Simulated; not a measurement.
# MoS2 (bilayer, stacking A'B type, one sheet): Wannier runs under varied settings, part 2 of 2

Which of these Wannier inputs for MoS2 (bilayer, stacking A'B type, one sheet) end well? Each is run as it stands.

Plane waves, PAW; the settings change from run to run, as each input shows; one sheet in a cell with vacuum, so ε is a mean over the cell's height; no spin polarisation.

## (3) Input 2

Input file input.yaml:

```yaml
crystal:
  lattice:
    - [3.1739694032, 0.0, 0.0]
    - [-1.5869847016, 2.748738134, 0.0]
    - [0.0, 0.0, 43.3800358432]
  atoms:
    - { symbol: Mo, position: [0.3333333333, 0.6666666667, 0.250343198] }
    - { symbol: S, position: [0.6666666667, 0.3333333333, 0.2861757067] }
    - { symbol: S, position: [0.6666666667, 0.3333333333, 0.2144853486] }
    - { symbol: Mo, position: [0.3333333333, 0.6666666667, 0.3951150054] }
    - { symbol: S, position: [0.0, 0.0, 0.4309728548] }
    - { symbol: S, position: [0.0, 0.0, 0.3592824967] }
  periodic: [true, true, false]
kpoints:
  mp_grid: { grid: [9, 9, 1] }
  band_path:
    path:
      - [0, 0, 0]
      - [0.5, 0, 0]
      - [0.3333333333333, 0.3333333333333, 0]
      - [0, 0, 0]
    npoints: 10
hamiltonian:
  xc: pbe
scf:
  occupations: { method: fixed }
  n_extra_bands: 22
output:
  forces: false
  stress: false
  eigenvalues: true
  wannier:
    kmesh: [6, 6, 1]
    projections: [{ species: Mo, l: d, shell: 4 }, { species: S, l: p, shell: 3 }]
    minimise: true
    write_hr: true
    conv_tol: 0.001
    max_iter: 1000
    disentanglement: { window: [-15.51, 4.72], frozen_window: [-11.51, -3.28] }
```

The run is started by

```bash
> dft run input.yaml --threads 4 --pin off --max-ram 5529MiB --backend cpu --events-out ev --progress --plain --runs-dir out
```

Standard output:

```text
Warning: RAYON_NUM_THREADS=4 ignored (pool sized by the plan → 4); use --threads N
scf.n_extra_bands = 22 over 26 filled bands (N_el = 52.0): the run solves 48 bands
Engine: dft, aarch64-unknown-linux-gnu
Pseudopotentials: kind: paw
Pseudopotential: Mo, paw, valence charge 14, recommended cutoff 420 eV (normal), Mo.paw
Pseudopotential: S, paw, valence charge 6, recommended cutoff 420 eV (normal), S.paw
Functional definition: PBE
  parameter kappa = 0.804
  parameter beta = 0.06672455060314922
  exchange = pbe_x(kappa = kappa, mu = beta*pi^2/3)
  correlation = pbe_c(beta = beta)
Crystal: 6 atoms, lattice volume = 378.465 Å³
Basis set: ecut = 420 eV, 7381 PW (Γ)
Bands: 48, of which v1, the nominal top of the filled ones, is band 26 counted from 1 (25 counted from 0)
Symmetry: 12 space group operations
Space group: P-3m1 (ITA 164), of the structure as read, at distance tolerance 7.2e-5 Å
k-points: 12 of 81
Non-local potential: Mo, projectors of the file, l = 0: 3, l = 1: 2, l = 2: 2, l = 3: 1
Non-local potential: S, projectors of the file, l = 0: 2, l = 1: 2, l = 2: 2
PAW form: soft (Blöchl's): semilocal exchange-correlation on the pseudo side does not see the compensation charge
PAW one-centre angular grid: Mo, 590 points (default); XC on 64 Gauss nodes
PAW one-centre angular grid: S, 110 points (default); XC on 64 Gauss nodes
Initial density: superposition of atomic densities (neutral atoms: chi_scale 0, normalization atom), corrected by the library's trained network
Initial wavefunctions: pseudopotential atomic-orbital guess
Functional: x = pbe(κ = 0.804, μ = 0.2195149727645171), c = pbe(β = 0.06672455060314922)
SCF iter   1: F=—  HF=-13525.575094 eV  |F-HF|=—  |Δ(HF+E_count)|=         —  Δρ=2.99e-3  dr2=4.66e-2  ethr=1.77e-3  ⟨swp⟩=7.6  Hψ=2948  notcnv=0  defer=233
preconditioner: auto → Resta (q_TF=auto, 1.960 Å⁻¹)  ε∞=1.9  [insulator: Δε(μ)=1.208 eV  Ē_g=12.193 eV  n_scr=26 (ndim 8)  ℏωp=11.5 eV  f_vac=0.698  ε∞_Penn≈1.9  vacuum switching on, ρ_ref=1.1e-2 e/Å³]
SCF iter   2: F=—  HF=-13525.598259 eV  |F-HF|=—  |Δ(HF+E_count)|=   2.32e-2  Δρ=2.58e-3  dr2=1.78e-1  ethr=8.97e-5  ⟨swp⟩=5.0  Hψ=1178  notcnv=0  defer=240
SCF iter   3: F=—  HF=-13525.584217 eV  |F-HF|=—  |Δ(HF+E_count)|=   1.40e-2  Δρ=1.32e-3  dr2=5.39e-3  ethr=8.97e-5  ⟨swp⟩=3.9  Hψ=618  notcnv=0  defer=240
SCF iter   4: F=—  HF=-13525.588070 eV  |F-HF|=—  |Δ(HF+E_count)|=   3.85e-3  Δρ=6.96e-4  dr2=4.52e-3  ethr=1.04e-5  ⟨swp⟩=3.7  Hψ=938  notcnv=0  defer=240
SCF iter   5: F=—  HF=-13525.587513 eV  |F-HF|=—  |Δ(HF+E_count)|=   5.57e-4  Δρ=9.13e-5  dr2=4.09e-5  ethr=8.70e-6  ⟨swp⟩=2.9  Hψ=575  notcnv=0  defer=240
SCF iter   6: F=—  HF=-13525.587313 eV  |F-HF|=—  |Δ(HF+E_count)|=   1.99e-4  Δρ=4.87e-5  dr2=1.20e-5  ethr=7.87e-8  ⟨swp⟩=3.5  Hψ=1157  notcnv=0  defer=239
SCF iter   7: F=—  HF=-13525.587318 eV  |F-HF|=—  |Δ(HF+E_count)|=   5.09e-6  Δρ=2.44e-5  dr2=6.23e-6  ethr=2.31e-8  ⟨swp⟩=3.3  Hψ=801  notcnv=0  defer=239
SCF iter   8: F=—  HF=-13525.587318 eV  |F-HF|=—  |Δ(HF+E_count)|=   4.16e-7  Δρ=1.23e-5  dr2=1.52e-6  ethr=1.20e-8  ⟨swp⟩=1.2  Hψ=445  notcnv=0  defer=240
SCF iter   9: F=-13525.587318 eV  HF=-13525.587318 eV  |F-HF|=2.43e-8  |Δ(HF+E_count)|=   6.77e-8  Δρ=2.14e-6  dr2=3.25e-8  ethr=1.92e-10  ⟨swp⟩=28.0  Hψ=7061  notcnv=0
SCF 1 converged in 9 iterations: F = -13525.587318 eV  dr2 = 3.25e-8
NSCF: frozen V_eff on 31 k-points
NSCF: frozen V_eff on 10 k-points
the Wannier pass solved 10 of the 36 points of its mesh, and has the states at the others by symmetry: states obtained by the crystal's operations at points that were solved too leave a residual of 1.22e-12 eV (read by the count's bands and the next), within 6.67e-6 eV
NSCF: frozen V_eff on 10 k-points
the Wannier pass solved 10 of the 36 points of its mesh, and has the states at the others by symmetry: states obtained by the crystal's operations at points that were solved too leave a residual of 1.43e-12 eV (read by the count's bands and the next), within 6.67e-6 eV
SCF converged after 9 iterations
Free energy (F): -13525.587318 eV
Harris-Foulkes:  -13525.587318 eV  (|F-HF|=2.43e-8)
Internal energy: -13525.587318 eV  (E = F + TS)
E sigma→0 (E₀):  -13525.587318 eV
Fermi energy:    -5.509255 eV
--- Per-component energies (eV) ---
  E_band       = -1153.466911
  E_kinetic    = 1312.217493
  E_local      = -199687.926673  (includes V_loc(G=0)·N_el)
  E_nonlocal   = 398.338516
  E_hartree    = 98970.323386
  E_xc         = -757.020085
  E_vxc        = -809.989596  (∫ρ·V_xc dr)
  E_paw        = -8803.094048  (= ΣΔE_a)
  E_vpaw       = -306.720285  (= ΣTr[D̂ρ^β])
  E_aug_tail   = 0.000083  (compensation charges beyond the density's cutoff)
  E_ewald      = 95041.574010
  E_smearing   = -0.000000  (= −TS)
  E_closure    = 0.000000  (closes the sum)
  Σ components = -13525.587318   (vs F -13525.587318, Δ=0.00e0)
--- Band table (eV; the first three rows and the last of 12) ---
  k-point 0: bands = ["-66.7986", "-66.7986", "-40.9454", "-40.9453", "-40.7288", "-40.7288", "-40.7288", "-40.7288", "-20.1483", "-20.0454", "-18.8385", "-18.6719", "-11.8385", "-11.4087", "-8.6009", "-8.6009", "-8.5942", "-8.5942", "-8.1875", "-7.4762", "-7.4762", "-7.4720", "-7.4720", "-7.2577", "-6.1160", "-5.5093", "-3.1954", "-3.1954", "-3.1346", "-3.1346", "-2.9119", "-2.9119", "-2.8749", "-2.8749", "-0.4484 (-0.4517°)", "-0.4345 (-0.4382°)", "0.2504", "0.2998", "0.5696", "0.5706", "1.8875", "1.8948", "2.9854", "3.1643", "3.3747", "3.7235", "3.9172", "4.7709"]
  k-point 1: bands = ["-66.7940", "-66.7940", "-40.9363", "-40.9363", "-40.7749", "-40.7749", "-40.7393", "-40.7393", "-19.9652", "-19.8634", "-18.7600", "-18.6025", "-11.6360", "-11.2098", "-8.9889", "-8.9782", "-8.6901", "-8.4119", "-8.4022", "-8.2468", "-7.7597", "-7.7456", "-7.2411", "-6.8141", "-6.1766", "-5.7323", "-3.3966", "-3.3475", "-3.3364", "-3.1731", "-3.1336", "-3.0664", "-2.8819", "-2.8193", "-0.1693 (-0.1736°)", "-0.1650 (-0.1694°)", "0.7351", "0.7457", "1.1160", "1.1616", "2.1324", "2.1347", "3.3980", "3.7381", "3.8321", "3.8787", "4.0901", "4.2865"]
  k-point 2: bands = ["-66.7825", "-66.7825", "-40.9132", "-40.9132", "-40.8901", "-40.8901", "-40.7657", "-40.7657", "-19.4665", "-19.3704", "-18.5468", "-18.4156", "-11.2265", "-10.8584", "-9.7002", "-9.6768", "-9.4590", "-9.1721", "-8.3320", "-8.3089", "-7.9183", "-7.8990", "-7.4016", "-6.9440", "-6.5751", "-6.3899", "-3.9118", "-3.5486", "-3.5213", "-3.4415", "-3.2317", "-2.9117", "-2.3072", "-2.2155", "0.5099 (0.5070°)", "0.5165 (0.5135°)", "1.4483", "1.4585", "2.1503", "2.4255", "2.8326", "2.9027", "3.2759", "3.4205", "3.6061", "3.7593", "4.2644", "4.6472"]
  k-point 11: bands = ["-66.7547", "-66.7547", "-41.0184", "-41.0184", "-40.9733", "-40.9733", "-40.8576", "-40.8576", "-17.9314", "-17.9314", "-17.8531", "-17.8531", "-11.4114", "-11.4114", "-10.6243", "-10.5154", "-10.0773", "-10.0773", "-9.5092", "-9.5092", "-8.9247", "-8.7416", "-8.1124", "-8.1124", "-5.9651", "-5.9651", "-4.2778", "-4.2709", "-2.9195", "-2.9195", "-2.3024", "-2.3024", "-1.0185", "-1.0185", "1.0653", "1.3562", "1.3562", "2.1191", "3.2801", "4.5857", "4.5857", "4.8839 (4.8839°)", "5.4743 (5.4742°)", "5.4743 (5.4742°)", "5.6167", "5.6167", "6.0608", "6.0608"]
  ° read free of the cell's end (the report's vacuum.weakly_bound_levels)
Wannier search: line search 1 of at most 1000: gauge-dependent spread (as the search counts it) 1.8518492 Å², largest recent change 6.3e-1 Å² and fall left 1.7e-4 Å² against conv_tol 1.0e-3 Å², 0 stops escaped
WARN: <dir> 274 periodic images of 262 elements of H(R) lie 4.88e-4 to 1.95e-3 Å beyond their element's nearest image, near the 9.77e-4 Å window within which an element is shared among its images; whether they share it moves the interpolated H(k) by 9.0e-3 eV (Frobenius norm, root mean square over the Brillouin zone); at the model's own mesh points H(k) does not change
```

Wall time 29 s (4 threads of Arm Neoverse V1, shared host); peak memory 0.82 GiB.

The windows are typed on the program's own energy scale, on which the last band filled by count tops at -5.51 eV.

The head of wannier.spreads.toml:

```toml
omega_i_ang2 = 32.57929513886384
omega_d_ang2 = 0.036815529412946815
omega_od_ang2 = 1.8005590415603019
omega_total_ang2 = 34.41666970983709
least_projectability = 0.53837115570083
b_vectors_match_mmn = true
n_iter = 17
converged = true
rejected_fitted_steps = 1
dis_converged = true
dis_n_iter = 154
dis_n_moved = 0
dis_level_miss = 0.0026506047605649972
```

The functions (centres in Å, on-site energies from the top of the filled bands):

```csv
n,x,y,z,spread (Å²),on-site (eV),nearest atoms,distance (Å)
1,-0.089,1.882,10.858,1.531,-0.421,Mo1,0.10
2,0.000,1.805,10.858,1.560,0.766,Mo1,0.03
3,0.000,1.860,10.859,1.560,0.765,Mo1,0.03
4,0.000,1.730,10.857,1.531,-0.420,Mo1,0.10
5,0.088,1.885,10.858,1.532,-0.418,Mo1,0.10
6,0.088,1.780,17.142,1.531,-0.420,Mo4,0.10
7,0.000,1.860,17.141,1.561,0.765,Mo4,0.03
8,0.000,1.805,17.141,1.560,0.765,Mo4,0.03
9,0.000,1.935,17.143,1.532,-0.419,Mo4,0.10
10,-0.088,1.782,17.142,1.531,-0.421,Mo4,0.10
11,1.587,0.922,12.501,1.629,-2.328,S2,0.09
12,1.587,0.924,12.370,1.556,-2.108,S2,0.05
13,1.587,0.903,12.370,1.556,-2.105,S2,0.05
14,1.587,0.921,9.200,1.643,-2.292,S3,0.10
15,1.587,0.923,9.351,1.555,-2.089,S3,0.05
16,1.587,0.904,9.350,1.555,-2.087,S3,0.05
17,0.000,-0.004,18.800,1.643,-2.292,S5,0.10
18,0.000,-0.007,18.649,1.555,-2.089,S5,0.05
19,0.000,0.012,18.650,1.555,-2.087,S5,0.05
20,0.000,-0.006,15.499,1.629,-2.328,S6,0.09
21,0.000,-0.008,15.630,1.556,-2.108,S6,0.05
22,0.000,0.014,15.630,1.556,-2.105,S6,0.05
```

Along the path each interpolated band stays within 0.01, 0.01, 0.01, 0.01, 0.01, 0.01, 0.01, 0.01, 0.01, 0.01, 0.01, 0.01 and so on, 0.19 at most for the rest, eV of the nearest computed level, from the lowest band up; bands outside the frozen window needn't match, and between the mesh's points a coarse mesh lets the others stray too.

## (4) Summary

The summary covers parts 1 to 2.

| input | settings | ended | result | time |
| --- | --- | --- | --- | --- |
| 1 | PBE, 22 functions, 4×4×1 | converged | spread 34.28 Å² | 14 s |
| 2 | PBE, 22 functions, 6×6×1, window -15.51 to 4.72 eV, frozen -11.51 to -3.28 eV | converged | spread 34.42 Å² | 29 s |

**Reading.** 2 converged. Over the sound inputs the mean spread of a function is 1.56 Å². These values shouldn't be quoted for the material: the settings weren't chosen for accuracy.
